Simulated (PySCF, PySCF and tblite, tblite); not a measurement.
# C₈H₁₃F: conformers and averaged spectra, part 3 of 4

PySCF and tblite. Atoms count from 0. The steps go on from the part before.

### Step 8. The ensemble: properties at PBE0/pcSseg-1

The job: settings as JSON, then the geometry in Å.

```
{"job": {"study": "conf", "smiles": "F[C@H]1C[C@H]2CCC[C@H]2C1", "search": {"seed": 1950, "n_embed": 90, "ff_keep": 18, "window": 1.5, "nmax": 6, "temps": [150, 298.15, 320, 500, 600], "t_ref": 298.15, "order": 0.0005, "w0": 100.0}, "level": {"nmr": {"xc": "PBE0", "basis": "pcSseg-1"}}, "kind": "conf"}, "charge": 0, "multiplicity": 1}
F     -1.410185     0.430481     1.815151
C     -1.831104    -0.245660     0.682930
C     -1.615349     0.617294    -0.556232
C     -0.152792     0.387969    -0.957604
C      0.816276     1.436756    -0.393943
C      2.060643     0.636090    -0.024628
C      1.462594    -0.622216     0.595778
C      0.269929    -0.958397    -0.310531
C     -0.958627    -1.474793     0.448904
H     -2.883686    -0.487121     0.867910
H     -2.292574     0.274411    -1.338742
H     -1.826463     1.665385    -0.349257
H     -0.058371     0.345468    -2.044451
H      1.020684     2.234415    -1.107089
H      0.395034     1.878858     0.509357
H      2.715989     1.171161     0.660799
H      2.628251     0.382891    -0.922207
H      2.175099    -1.443697     0.660899
H      1.107552    -0.390777     1.600427
H      0.577139    -1.678222    -1.071745
H     -0.690703    -1.953633     1.389566
H     -1.519747    -2.187278    -0.156140
```

Output:

```text
conformer  sym    E(xTB)   E(DFT)   G(298.15 K)  weight  dipole/D
    1     Cs      0.000    0.957    0.888   0.1304    2.047
    2     Cs      0.064    0.000    0.000   0.5835    1.723
    3     C1      0.659    0.840    0.474   0.2620    1.764
    4     Cs      0.838    2.192    1.889   0.0240    2.079

mean shielding (ppm) by class
class atoms           150 K   298.15 K      320 K      500 K      600 K
  0 F  0            372.561    372.622    372.674    373.148    373.374
  1 C  1             85.386     86.166     86.243     86.628     86.738
  2 C  2,8          142.905    142.224    142.166    141.902    141.839
  3 C  3,7          140.718    141.295    141.365    141.783    141.931
  4 C  4,6          147.279    147.746    147.787    147.973    148.015
  5 C  5            155.554    157.048    157.171    157.675    157.768
  6 H  9             26.474     26.519     26.523     26.544     26.549
  7 H  10,21         29.909     29.779     29.765     29.689     29.664
  8 H  11,20         29.756     29.867     29.879     29.948      29.97
  9 H  12,19         29.214     29.236      29.24     29.263     29.272
 10 H  13,17         29.687     29.781     29.789     29.825     29.833
 11 H  14,18         30.177     30.179      30.18     30.194     30.201
 12 H  15            29.964     29.918     29.913     29.894     29.888
 13 H  16            30.351      30.29     30.284     30.252     30.243
```

It took 2.7 min on 1 thread of Arm Neoverse V1, shared host. This counts the runs that the step sums up.

The search (ETKDG and KDG, MMFF94s, GFN2-xTB) embedded 90 structures, kept 4 distinct ones after the force field and 4 after xTB; 4 were carried on (window 1.5 kcal/mol at the search's own energies). Energies: PBE0/pcSseg-1 with D3(BJ).

The conformers at 298 K:

```
no.  group  mirror pair  ΔE xTB  ΔE DFT    ΔG  weight (%)  μ (D)     A, B, C (GHz)
  1     Cs           no    0.00    0.96  0.89        13.0   2.05  3.14, 1.21, 1.06
  2     Cs           no    0.06    0.00  0.00        58.3   1.72  2.59, 1.47, 1.36
  3     C1          yes    0.66    0.84  0.47        26.2   1.76  2.44, 1.54, 1.48
  4     Cs           no    0.84    2.19  1.89         2.4   2.08  3.56, 1.12, 0.95
```

Energies in kcal/mol. ΔG holds xTB vibrations and rotation, symmetry numbers and mirror pairs.

Weights (%) by temperature:

```
no.  150 K  298 K  320 K  500 K  600 K
  2   87.4   58.3   55.5   41.0   36.7
  3    8.9   26.2   27.6   33.1   34.1
  1    3.6   13.0   14.0   18.7   20.0
  4    0.1    2.4    2.9    7.3    9.3
```

Other ways of weighting, at the same temperature:

```
                                  scheme    2   3   1   4  mean μ (D)
                         DFT free energy   58  26  13   2        1.78
            DFT energy, symmetry counted   59  28  12   1        1.78
                        DFT energy alone   68  17  14   2        1.78
            xTB energy, symmetry counted   32  24  36   9        1.88
                         xTB free energy   30  20  37  13        1.90
                   lowest conformer only  100   0   0   0        1.72
                           equal weights   25  25  25  25        1.90
conformers found from three starts alone   96   0   0   4        1.74
```

Shifts against references run at the same level (¹³C TMS 186.9, ¹H TMS 31.72, ¹⁹F CFCl3 170.9 ppm of shielding), by class of atoms, at 298 K:

```
   atoms                        environment   no. 2   no. 3   no. 1  average
      C1                 sp3 CH bonded to F   101.9   100.3    96.9    100.8
  C3, C7                   sp3 CH in a ring    46.4    46.6    40.8     45.6
  C2, C8                  sp3 CH2 in a ring    43.7    47.3    44.1     44.7
  C4, C6                  sp3 CH2 in a ring    39.9    38.9    36.6     39.2
      C5                  sp3 CH2 in a ring    32.1    26.8    25.4     29.9
      H9  hydrogen on an sp3 CH bonded to F    5.26    5.15    4.99     5.20
H12, H19    hydrogen on an sp3 CH in a ring    2.51    2.55    2.28     2.48
H10, H21   hydrogen on an sp3 CH2 in a ring    1.75    2.10    2.35     1.94
H13, H17   hydrogen on an sp3 CH2 in a ring    2.07    1.80    1.55     1.94
H11, H20   hydrogen on an sp3 CH2 in a ring    2.00    1.82    1.30     1.85
     H15   hydrogen on an sp3 CH2 in a ring    1.73    2.03    1.63     1.80
H14, H18   hydrogen on an sp3 CH2 in a ring    1.54    1.59    1.49     1.54
     H16   hydrogen on an sp3 CH2 in a ring    1.34    1.51    1.62     1.43
      F0          fluorine on an sp3 carbon  -201.8  -194.7  -213.8   -201.7
```

Effective distances for nuclear Overhauser effects, ⟨r⁻⁶⟩^(−1/6) over all pairs of two classes (Å): H15···H16 1.77; H10···H11 1.98; H13···H14 1.98; H9···H10 2.41; H14···H15 2.43; H13···H16 2.44; H10···H12 2.59; H12···H13 2.61.

### Step 9. Shieldings, conformer 1: revPBE/cc-pVDZ

The job: settings as JSON, then the geometry in Å.

```
{"job": {"xc": "revPBE", "basis": "cc-pVDZ", "grid": 3, "kind": "nmr", "pop": false}, "charge": 0, "multiplicity": 1}
F     -2.584206    -0.984140     1.890305
C     -1.973103    -0.630086     0.705393
C     -1.400020     0.781506     0.767242
C     -0.343230     0.808923    -0.342983
C      0.940243     1.550410     0.049647
C      1.838458     0.462791     0.633523
C      1.584773    -0.721121    -0.296364
C      0.076623    -0.670698    -0.568626
C     -0.753377    -1.499076     0.418998
H     -2.739992    -0.729063    -0.072033
H     -2.162317     1.548852     0.643743
H     -0.934424     0.913493     1.745033
H     -0.776788     1.235808    -1.249423
H      1.411071     1.973366    -0.839107
H      0.746882     2.361175     0.750557
H      1.521446     0.218749     1.648201
H      2.886710     0.755510     0.663558
H      2.135202    -0.577083    -1.227407
H      1.891311    -1.672385     0.136114
H     -0.144572    -0.989671    -1.588999
H     -0.211084    -1.638425     1.355398
H     -1.020016    -2.479449     0.027817
```

Output:

```text
coarse grid: 17840 points
cycle   1  E = -412.2596414190  dE =  9.076e-01  |g| = 7.165e-01  |ddm| = 8.990e+00
cycle   2  E = -412.0750624475  dE =  1.846e-01  |g| = 1.165e+00  |ddm| = 3.455e+00
cycle   3  E = -412.3841073972  dE = -3.090e-01  |g| = 1.047e-01  |ddm| = 2.011e+00
cycle   4  E = -412.3865234721  dE = -2.416e-03  |g| = 3.530e-02  |ddm| = 2.166e-01
cycle   5  E = -412.3868030684  dE = -2.796e-04  |g| = 1.044e-02  |ddm| = 6.868e-02
cycle   6  E = -412.3868277370  dE = -2.467e-05  |g| = 3.125e-03  |ddm| = 2.019e-02
cycle   7  E = -412.3868299015  dE = -2.164e-06  |g| = 9.211e-04  |ddm| = 6.137e-03
final grid: 254712 points
cycle   8  E = -412.4075273964  dE = -9.158e-05  |g| = 1.748e-02  |ddm| = 1.385e-01
cycle   9  E = -412.4073733200  dE =  1.541e-04  |g| = 3.062e-02  |ddm| = 8.098e-02
cycle  10  E = -412.4076053081  dE = -2.320e-04  |g| = 3.317e-03  |ddm| = 5.080e-02
cycle  11  E = -412.4076073672  dE = -2.059e-06  |g| = 7.404e-04  |ddm| = 5.900e-03
cycle  12  E = -412.4076074676  dE = -1.004e-07  |g| = 1.472e-04  |ddm| = 1.183e-03
cycle  13  E = -412.4076074722  dE = -4.634e-09  |g| = 4.727e-05  |ddm| = 2.912e-04
cycle  14  E = -412.4076074728  dE = -5.291e-10  |g| = 1.361e-05  |ddm| = 9.521e-05
converged SCF energy = -412.4076074728

GIAO shielding tensors (ppm)
atom      isotropic    diamagn.    paramagn.     s11        s22        s33       span
  0 F      377.692     465.281     -87.589    349.319    385.205    398.552     49.232
  1 C      101.041     248.430    -147.390     56.790     91.710    154.623     97.833
  2 C      150.399     248.538     -98.138    117.313    158.459    175.425     58.112
  3 C      152.240     246.525     -94.285    123.391    160.390    172.938     49.547
  4 C      157.574     246.820     -89.246    136.534    163.847    172.343     35.809
  5 C      168.140     247.052     -78.912    142.948    178.311    183.161     40.213
  6 C      157.567     246.831     -89.264    136.517    163.828    172.356     35.840
  7 C      152.252     246.487     -94.235    123.405    160.387    172.964     49.559
  8 C      150.403     248.467     -98.064    117.318    158.452    175.439     58.121
  9 H       26.749      30.751      -4.001     23.610     27.196     29.441      5.830
 10 H       29.470      30.081      -0.610     25.794     27.803     34.813      9.019
 11 H       30.510      33.407      -2.897     27.112     30.157     34.260      7.148
 12 H       29.389      33.309      -3.920     25.771     27.089     35.309      9.538
 13 H       30.198      30.797      -0.599     25.264     27.960     37.370     12.106
 14 H       30.202      30.755      -0.553     25.773     28.441     36.392     10.619
 15 H       30.075      32.971      -2.896     27.143     27.673     35.409      8.266
 16 H       30.124      28.683       1.441     25.486     27.274     37.612     12.126
 17 H       30.196      30.874      -0.677     25.261     27.960     37.368     12.106
 18 H       30.202      30.914      -0.712     25.772     28.444     36.391     10.618
 19 H       29.389      33.386      -3.997     25.768     27.091     35.309      9.540
 20 H       30.510      33.460      -2.950     27.111     30.155     34.263      7.152
 21 H       29.468      30.215      -0.746     25.793     27.801     34.810      9.016
```

Run time: 58 s. Hardware: 1 thread of Arm Neoverse V1, shared host; peak memory 0.82 GiB.

This run: HOMO -6.74 eV, LUMO 0.70 eV; dipole 1.69 D.

### Step 10. Single-point energy, conformer 1: OLYP/pcseg-1

The job, as its differences from that of step 9:

```diff
@@ -1,2 +1,2 @@
-{"job": {"xc": "revPBE", "basis": "cc-pVDZ", "grid": 3, "kind": "nmr", "pop": false}, "charge": 0, "multiplicity": 1}
+{"job": {"xc": "OLYP", "basis": "pcseg-1", "kind": "sp"}, "charge": 0, "multiplicity": 1}
 F     -2.584206    -0.984140     1.890305
```

Output:

```text
coarse grid: 17840 points
cycle   1  E = -412.0973093560  dE =  8.402e-01  |g| = 6.636e-01  |ddm| = 4.633e+00
cycle   2  E = -411.9322745804  dE =  1.650e-01  |g| = 1.088e+00  |ddm| = 2.138e+00
cycle   3  E = -412.2078326543  dE = -2.756e-01  |g| = 9.325e-02  |ddm| = 1.374e+00
cycle   4  E = -412.2096995244  dE = -1.867e-03  |g| = 3.242e-02  |ddm| = 1.583e-01
cycle   5  E = -412.2099376190  dE = -2.381e-04  |g| = 9.026e-03  |ddm| = 3.992e-02
cycle   6  E = -412.2099561874  dE = -1.857e-05  |g| = 2.496e-03  |ddm| = 1.472e-02
cycle   7  E = -412.2099577044  dE = -1.517e-06  |g| = 7.136e-04  |ddm| = 4.763e-03
final grid: 171104 points
cycle   8  E = -412.2632453658  dE = -1.077e-04  |g| = 1.504e-02  |ddm| = 7.589e-02
cycle   9  E = -412.2631781563  dE =  6.721e-05  |g| = 2.309e-02  |ddm| = 4.448e-02
cycle  10  E = -412.2632970174  dE = -1.189e-04  |g| = 1.737e-03  |ddm| = 2.744e-02
cycle  11  E = -412.2632977049  dE = -6.875e-07  |g| = 4.876e-04  |ddm| = 2.828e-03
cycle  12  E = -412.2632977615  dE = -5.658e-08  |g| = 9.436e-05  |ddm| = 6.007e-04
cycle  13  E = -412.2632977635  dE = -2.072e-09  |g| = 3.136e-05  |ddm| = 1.818e-04
cycle  14  E = -412.2632977638  dE = -2.383e-10  |g| = 1.024e-05  |ddm| = 5.483e-05
converged SCF energy = -412.2632977638
```

It took 34 s on 1 thread of Arm Neoverse V1, shared host; peak memory 0.6 GiB.

This run: HOMO -6.95 eV, LUMO 0.21 eV; dipole 1.90 D.

### Step 11. Shieldings, conformer 2: revPBE/cc-pVDZ

The job: settings as JSON, then the geometry in Å.

```
{"job": {"xc": "revPBE", "basis": "cc-pVDZ", "grid": 3, "kind": "nmr", "pop": false}, "charge": 0, "multiplicity": 1}
F     -1.410185     0.430481     1.815151
C     -1.831104    -0.245660     0.682930
C     -1.615349     0.617294    -0.556232
C     -0.152792     0.387969    -0.957604
C      0.816276     1.436756    -0.393943
C      2.060643     0.636090    -0.024628
C      1.462594    -0.622216     0.595778
C      0.269929    -0.958397    -0.310531
C     -0.958627    -1.474793     0.448904
H     -2.883686    -0.487121     0.867910
H     -2.292574     0.274411    -1.338742
H     -1.826463     1.665385    -0.349257
H     -0.058371     0.345468    -2.044451
H      1.020684     2.234415    -1.107089
H      0.395034     1.878858     0.509357
H      2.715989     1.171161     0.660799
H      2.628251     0.382891    -0.922207
H      2.175099    -1.443697     0.660899
H      1.107552    -0.390777     1.600427
H      0.577139    -1.678222    -1.071745
H     -0.690703    -1.953633     1.389566
H     -1.519747    -2.187278    -0.156140
```

Output:

```text
coarse grid: 17840 points
cycle   1  E = -412.2603998009  dE =  9.084e-01  |g| = 7.198e-01  |ddm| = 8.988e+00
cycle   2  E = -412.0493223304  dE =  2.111e-01  |g| = 1.217e+00  |ddm| = 3.483e+00
cycle   3  E = -412.3862354171  dE = -3.369e-01  |g| = 1.186e-01  |ddm| = 2.070e+00
cycle   4  E = -412.3891442705  dE = -2.909e-03  |g| = 4.396e-02  |ddm| = 2.331e-01
cycle   5  E = -412.3895493210  dE = -4.051e-04  |g| = 1.173e-02  |ddm| = 7.662e-02
cycle   6  E = -412.3895746592  dE = -2.534e-05  |g| = 4.610e-03  |ddm| = 2.140e-02
cycle   7  E = -412.3895789651  dE = -4.306e-06  |g| = 9.915e-04  |ddm| = 7.769e-03
final grid: 254712 points
cycle   8  E = -412.4094779417  dE = -7.675e-05  |g| = 1.792e-02  |ddm| = 1.388e-01
cycle   9  E = -412.4093149544  dE =  1.630e-04  |g| = 3.148e-02  |ddm| = 8.279e-02
cycle  10  E = -412.4095599393  dE = -2.450e-04  |g| = 2.580e-03  |ddm| = 5.166e-02
cycle  11  E = -412.4095611753  dE = -1.236e-06  |g| = 7.291e-04  |ddm| = 4.440e-03
cycle  12  E = -412.4095612770  dE = -1.018e-07  |g| = 1.312e-04  |ddm| = 1.118e-03
cycle  13  E = -412.4095612805  dE = -3.450e-09  |g| = 5.002e-05  |ddm| = 2.596e-04
cycle  14  E = -412.4095612810  dE = -5.582e-10  |g| = 1.199e-05  |ddm| = 9.120e-05
converged SCF energy = -412.4095612810

GIAO shielding tensors (ppm)
atom      isotropic    diamagn.    paramagn.     s11        s22        s33       span
  0 F      363.932     476.312    -112.380    316.202    379.758    395.836     79.634
  1 C       95.853     241.632    -145.779     68.659     87.930    130.970     62.311
  2 C      151.388     249.036     -97.647    132.925    155.788    165.452     32.527
  3 C      147.008     245.692     -98.684    113.027    160.014    167.984     54.957
  4 C      154.352     247.294     -92.942    126.570    160.765    175.722     49.152
  5 C      162.230     247.565     -85.335    137.497    172.578    176.615     39.118
  6 C      154.341     247.291     -92.950    126.565    160.744    175.713     49.148
  7 C      146.991     245.688     -98.697    113.002    159.998    167.973     54.971
  8 C      151.395     249.041     -97.645    132.939    155.788    165.459     32.521
  9 H       26.390      28.382      -1.993     22.537     26.139     30.492      7.955
 10 H       29.948      30.446      -0.499     25.622     27.720     36.501     10.878
 11 H       29.795      30.957      -1.162     25.899     28.380     35.106      9.207
 12 H       29.185      33.019      -3.834     26.063     26.580     34.912      8.849
 13 H       29.658      30.120      -0.461     25.364     27.902     35.708     10.343
 14 H       30.176      33.681      -3.505     25.955     30.259     34.314      8.359
 15 H       29.943      29.233       0.710     25.614     27.066     37.148     11.534
 16 H       30.395      30.538      -0.143     26.087     28.045     37.052     10.964
 17 H       29.657      30.123      -0.466     25.365     27.901     35.706     10.341
 18 H       30.174      33.681      -3.507     25.954     30.257     34.312      8.357
 19 H       29.184      33.022      -3.837     26.062     26.580     34.910      8.848
 20 H       29.795      30.961      -1.166     25.899     28.379     35.106      9.207
 21 H       29.947      30.449      -0.502     25.622     27.719     36.501     10.879
```

It took 59 s on 1 thread of Arm Neoverse V1, shared host; peak memory 0.83 GiB.

In short: HOMO -6.79 eV, LUMO 0.69 eV; dipole 1.44 D.

### Step 12. Single-point energy, conformer 2: OLYP/pcseg-1

The job, as its differences from that of step 11:

```diff
@@ -1,2 +1,2 @@
-{"job": {"xc": "revPBE", "basis": "cc-pVDZ", "grid": 3, "kind": "nmr", "pop": false}, "charge": 0, "multiplicity": 1}
+{"job": {"xc": "OLYP", "basis": "pcseg-1", "kind": "sp"}, "charge": 0, "multiplicity": 1}
 F     -1.410185     0.430481     1.815151
```

Output:

```text
coarse grid: 17840 points
cycle   1  E = -412.0970404394  dE =  8.402e-01  |g| = 6.688e-01  |ddm| = 4.621e+00
cycle   2  E = -411.9094785577  dE =  1.876e-01  |g| = 1.136e+00  |ddm| = 2.185e+00
cycle   3  E = -412.2094594029  dE = -3.000e-01  |g| = 1.053e-01  |ddm| = 1.458e+00
cycle   4  E = -412.2116972896  dE = -2.238e-03  |g| = 3.973e-02  |ddm| = 1.602e-01
cycle   5  E = -412.2120337198  dE = -3.364e-04  |g| = 9.747e-03  |ddm| = 4.359e-02
cycle   6  E = -412.2120507371  dE = -1.702e-05  |g| = 3.993e-03  |ddm| = 1.446e-02
cycle   7  E = -412.2120539252  dE = -3.188e-06  |g| = 9.613e-04  |ddm| = 4.834e-03
final grid: 171104 points
cycle   8  E = -412.2643974117  dE = -1.026e-04  |g| = 1.471e-02  |ddm| = 7.394e-02
cycle   9  E = -412.2643150566  dE =  8.236e-05  |g| = 2.413e-02  |ddm| = 4.357e-02
cycle  10  E = -412.2644476947  dE = -1.326e-04  |g| = 1.795e-03  |ddm| = 2.836e-02
cycle  11  E = -412.2644484262  dE = -7.315e-07  |g| = 5.276e-04  |ddm| = 2.629e-03
cycle  12  E = -412.2644484875  dE = -6.132e-08  |g| = 1.180e-04  |ddm| = 5.850e-04
cycle  13  E = -412.2644484900  dE = -2.480e-09  |g| = 4.773e-05  |ddm| = 1.833e-04
cycle  14  E = -412.2644484904  dE = -4.441e-10  |g| = 1.452e-05  |ddm| = 5.778e-05
converged SCF energy = -412.2644484904
```

It took 34 s on 1 thread of Arm Neoverse V1, shared host; peak memory 0.6 GiB.

In short: HOMO -6.95 eV, LUMO 0.23 eV; dipole 1.60 D.

(Continued in part 4 of 4.)
